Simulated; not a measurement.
**A bilayer of two ZrTeSe sheets of the 1H type, the upper one turned by 180 degrees about the normal: two sheets slid over each other**

Method: DFT PBE+D3(BJ), scalar-relativistic, plane waves, PAW.

**1. Starting point**

The structure is trigonal, space group P3m1 (No. 156). The conventional cell has a = 3.767 Å, b = 3.767 Å, c = 32.000 Å, α = 90.00°, β = 90.00°, γ = 120.00°. Zr (site symmetry 3m) has 3 Se at 2.68 Å and 3 Te at 2.94 Å as nearest neighbours. Se (site symmetry 3m) is surrounded by 3 Zr at 2.68 Å. Around Te (site symmetry 3m) lie 3 Zr at 2.94 Å.

As a file:

```cif
data_structure
_symmetry_space_group_name_H-M 'P 1'
_symmetry_Int_Tables_number 1
_cell_length_a 3.7666
_cell_length_b 3.7666
_cell_length_c 32.0000
_cell_angle_alpha 90.000
_cell_angle_beta 90.000
_cell_angle_gamma 120.000
_cell_volume 393.16
loop_
_atom_site_label
_atom_site_type_symbol
_atom_site_fract_x
_atom_site_fract_y
_atom_site_fract_z
_atom_site_occupancy
Zr1 Zr 0.00000 0.00000 0.50417 1
Se1 Se 0.33333 0.66667 0.55336 1
Te1 Te 0.33333 0.66667 0.44247 1
```

This sheet was relaxed beforehand with the same method; its gap on the mesh is 0.31 eV.

**3. Plan of the scan**

Atoms count from 1 in the order of the input.

The upper layer of a bilayer is slid over the lower one; relaxed at each slide: nothing; the origin of the map has Te6 above Se2; the distance between the facing planes is held at 3.57 Å.

The axes are (1) slide of the upper layer along the first cell vector, from Te6 above Se2: 6 values from 0.000 to 0.833, periodic; (2) slide of the upper layer along the second cell vector, from Te6 above Se2: 6 values from 0.000 to 0.833, periodic.

Nothing else is relaxed. Points are written as (first, second).

The two vectors of the plane (Å): (3.767, 0.000, 0.000); (-1.883, 3.262, 0.000).

(The set-up runs are not shown.)

**4. The run at (0/6, 0/6) of the map's two axes**

Input file input.yaml:

```yaml
crystal:
  lattice:
    - [3.7665602321, 0.0, 0.0]
    - [-1.8832801161, 3.2619368458, 0.0]
    - [0.0, 0.0, 24.5974555228]
  atoms:
    - { symbol: Zr, position: [0.0, 0.0, 0.26321633] }
    - { symbol: Se, position: [0.3333333333, 0.6666666667, 0.3272179008] }
    - { symbol: Te, position: [0.3333333333, 0.6666666667, 0.1829457521] }
    - { symbol: Zr, position: [0.6666666667, 1.3333333333, 0.5526254421] }
    - { symbol: Se, position: [0.3333333333, 0.6666666667, 0.6166270129] }
    - { symbol: Te, position: [0.3333333333, 0.6666666667, 0.4723548641] }
basis:
  ecutwfc: 420
kpoints:
  mp_grid: { grid: [9, 9, 1] }
hamiltonian:
  xc: pbe
  dispersion: d3bj
scf:
  occupations: { method: gaussian, width: 0.05 }
output:
  forces: true
  eigenvalues: true
efield:
  axis: 3
  dipole_correction: true
  ramp_width: 0.04
```

Launch:

```
> dft run input.yaml --threads 1 --pin off --max-ram 3072MiB --backend cpu --events-out ev --progress --plain --runs-dir out
```

Q: Estimate wall time and peak memory on 1 thread of Arm Neoverse V1, shared host.

About 22 s, with a peak of 0.54 GiB.
